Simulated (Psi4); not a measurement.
**BNH3F3 (SMILES [NH3+][B-](F)(F)F): wB97X-V/cc-pVDZ**

Aim: the energy change on altering one bond length of BNH3F3 at wB97X-V/cc-pVDZ, from 2 runs. 

The results are computed with Psi4 1.11.

2 further runs of the same task are left out: 2 set aside as unsound or not needed.

### Step 1. The molecule

BNH3F3 has 8 atoms, charge 0, and is taken as a singlet. As SMILES, `[NH3+][B-](F)(F)F`. The coordinates come from a PBE0-D4/def2-TZVP relaxation.

Bond lengths: N1–B2 1.674 Å, B2–F3 1.368 Å, B2–F4 1.368 Å, B2–F5 1.368 Å, N1–H6 1.015 Å, N1–H7 1.015 Å, N1–H8 1.015 Å. Some angles: N1–B2–F3 104.1°, N1–B2–F4 104.1°, N1–B2–F5 104.1°, F3–B2–F4 114.2°, F3–B2–F5 114.2°, F4–B2–F5 114.2°, B2–N1–H6 110.1°, B2–N1–H7 110.1°, B2–N1–H8 110.1°, H6–N1–H7 108.9°.

### Step 2. The energy at wB97X-V/cc-pVDZ

job.dat

```
memory 1600 MB

molecule mol {
  0 1
  N     -0.501800    -0.052400     0.645700
  B      0.531500     0.038700    -0.668100
  F      1.521100    -0.860400    -0.378100
  F     -0.251400    -0.312100    -1.733900
  F      0.943600     1.343300    -0.679400
  H     -1.280300     0.587300     0.522000
  H     -0.006300     0.194600     1.496700
  H     -0.864300    -0.996100     0.739300
  units angstrom
  symmetry c1
  no_reorient
  no_com
}

set basis cc-pVDZ
set reference rks
set puream true
set e_convergence 1e-09
set d_convergence 1e-08
set scf_type pk
set dft_radial_points 99
set dft_spherical_points 590

e = energy("wb97x-v")
print_variables()
```

Started as:

```bash
$ psi4 job.dat job.out -n 1
```

job.out, shortened:

```text
[...]
  Running in c1 symmetry.
[...]
  Nuclear repulsion =  191.439123084637203
[...]
  Multiplicity = 1
[...]
  Nalpha       = 21
  Nbeta        = 21
[...]
    Number of basis functions: 85
[...]
   @RKS iter   1:  -380.87256400156622   -7.10589e-01   7.80731e-03 DIIS/ADIIS
[...]
   @RKS iter  10:  -381.03700811942690   -2.79101e-11   6.09885e-09 DIIS
[...]
    Orbital Energies [Eh]
    ---------------------
    Doubly Occupied:
       1A    -24.719700     2A    -24.719669     3A    -24.719661
       4A    -14.517762     5A     -6.947022     6A     -1.310884
       7A     -1.266288     8A     -1.266258     9A     -1.098358
      10A     -0.683536    11A     -0.683522    12A     -0.672971
      13A     -0.607612    14A     -0.587101    15A     -0.587088
      16A     -0.496434    17A     -0.496429    18A     -0.472487
      19A     -0.472470    20A     -0.460203    21A     -0.449188
[...]
  @RKS Final Energy:  -381.03700811942690
   => Energetics <=
    Nuclear Repulsion Energy =            191.4391230846372025
    One-Electron Energy =                -909.6231463275457827
    Two-Electron Energy =                 368.0789774748851073
    DFT Exchange-Correlation Energy =     -31.1038120266326352
    Empirical Dispersion Energy =           0.0000000000000000
    VV10 Nonlocal Energy =                  0.1718496752291447
    Total Energy =                       -381.0370081194269005
[...]
 Multipole Moments:
 ------------------------------------------------------------------------------------
     Multipole            Electronic (a.u.)      Nuclear  (a.u.)        Total (a.u.)
 ------------------------------------------------------------------------------------
 L = 1.  Multiply by 2.5417464519 to convert [e a0] to [Debye]
 Dipole X            :        -33.4801593           31.9622608           -1.5178985
 Dipole Y            :         -2.3066578            2.1726181           -0.1340397
 Dipole Z            :         41.9645926          -40.0342259            1.9303667
 Magnitude           :                                                    2.4593288
[...]
```

It took 1.9 min on 1 thread of Intel Xeon Platinum 8488C (Sapphire Rapids), shared host; peak memory 0.85 GiB.

### Step 3. The distorted shape, same level

job.json

```json
{
 "schema_name": "qcschema_input",
 "schema_version": 1,
 "molecule": {
  "schema_name": "qcschema_molecule",
  "schema_version": 2,
  "symbols": ["N", "B", "F", "F", "F", "H", "H", "H"],
  "geometry": [-1.69730854, -0.47240885, -0.0662538, 0.25534546, -0.3002548, -2.54897598, 2.12541844, -1.99930756, -2.0009554, -1.22412112, -0.96317073, -4.56304608, 1.0341016, 2.1650819, -2.57032989, -3.16846033, 0.73644895, -0.30001292, -0.01190527, 0.3677407, 2.82835309, -2.38233426, -2.2557434, 0.11062457],
  "molecular_charge": 0,
  "molecular_multiplicity": 1,
  "fix_symmetry": "c1",
  "fix_com": true,
  "fix_orientation": true
 },
 "driver": "energy",
 "model": {
  "method": "wb97x-v",
  "basis": "cc-pVDZ"
 },
 "keywords": {
  "puream": true,
  "e_convergence": 1e-09,
  "d_convergence": 1e-08,
  "scf_type": "pk",
  "dft_radial_points": 99,
  "dft_spherical_points": 590
 }
}
```

Started as:

```bash
$ psi4 --qcschema job.json -n 1 --memory 1600MB
```

stdout, shortened:

```text
[...]
  Running in c1 symmetry.
[...]
  Nuclear repulsion =  188.594261840733054
[...]
  Multiplicity = 1
[...]
  Nalpha       = 21
  Nbeta        = 21
[...]
    Number of basis functions: 85
[...]
   @RKS iter   1:  -380.65253901521908   -8.46625e-01   8.39243e-03 DIIS/ADIIS
[...]
   @RKS iter  13:  -380.89030943679256   -1.36424e-12   2.92492e-09 DIIS
[...]
    Orbital Energies [Eh]
    ---------------------
    Doubly Occupied:
       1A    -24.723089     2A    -24.712544     3A    -24.712511
       4A    -14.537581     5A     -6.942132     6A     -1.306870
       7A     -1.264588     8A     -1.259190     9A     -1.051461
      10A     -0.670643    11A     -0.665286    12A     -0.606664
      13A     -0.592209    14A     -0.581620    15A     -0.530501
      16A     -0.492794    17A     -0.490153    18A     -0.466335
      19A     -0.463685    20A     -0.449811    21A     -0.445066
[...]
  @RKS Final Energy:  -380.89030943679256
   => Energetics <=
    Nuclear Repulsion Energy =            188.5942618407330542
    One-Electron Energy =                -904.2685833350033136
    Two-Electron Energy =                 365.5758441920751807
    DFT Exchange-Correlation Energy =     -30.9634095769048692
    Empirical Dispersion Energy =           0.0000000000000000
    VV10 Nonlocal Energy =                  0.1715774423074505
    Total Energy =                       -380.8903094367925632
[...]
 Multipole Moments:
 ------------------------------------------------------------------------------------
     Multipole            Electronic (a.u.)      Nuclear  (a.u.)        Total (a.u.)
 ------------------------------------------------------------------------------------
 L = 1.  Multiply by 2.5417464519 to convert [e a0] to [Debye]
 Dipole X            :         -2.6217677            1.2514579           -1.3703097
 Dipole Y            :         13.0696145          -13.1362572           -0.0666427
 Dipole Z            :         94.9172024          -92.7786741            2.1385283
 Magnitude           :                                                    2.5407662
[...]
```

The result, in JSON:

```text
{
 "driver": "energy",
 "model": {
  "method": "wb97x-v",
  "basis": "cc-pVDZ"
 },
 "success": true,
 "return_result": -380.89030943679256,
 "properties": {
  "calcinfo_nbasis": 85,
  "calcinfo_nmo": 85,
  "calcinfo_nalpha": 21,
  "calcinfo_nbeta": 21,
  "calcinfo_natom": 8,
  "nuclear_repulsion_energy": 188.59426184073305,
  "return_energy": -380.89030943679256,
  "scf_one_electron_energy": -904.2685833350033,
  "scf_two_electron_energy": 365.5758441920752,
  "scf_vv10_energy": 0.17157744230745048,
  "scf_xc_energy": -30.96340957690487,
  "scf_dipole_moment": [-1.3703097245550948, -0.06664269188648397, 2.1385282648272153],
  "scf_total_energy": -380.89030943679256,
  "scf_iterations": 13
 }
}
```

Wall time 2.2 min (1 thread of Intel Xeon Platinum 8488C (Sapphire Rapids), shared host); peak memory 0.86 GiB.

### Step 4. Outcome

Level: wB97X-V/cc-pVDZ.

```
                                                         quantity          value
                                        first shape: total energy  -381.03701 Eh
                                       first shape: dipole moment         6.25 D
                                         first shape: HOMO energy      -12.22 eV
                                         first shape: LUMO energy        2.63 eV
                                       first shape: HOMO–LUMO gap       14.86 eV
                                    distorted shape: total energy  -380.89031 Eh
                                   distorted shape: dipole moment         6.46 D
                                     distorted shape: HOMO energy      -12.11 eV
                                     distorted shape: LUMO energy       -2.27 eV
                                   distorted shape: HOMO–LUMO gap        9.84 eV
energy change with the N1–H7 bond stretched from 1.015 to 1.827 Å       3.992 eV
```

What this shows: With the N1–H7 bond stretched from 1.015 to 1.827 Å the energy rises by 3.99 eV (385 kJ/mol). The first shape isn't relaxed at this level, so the change isn't measured from a minimum.
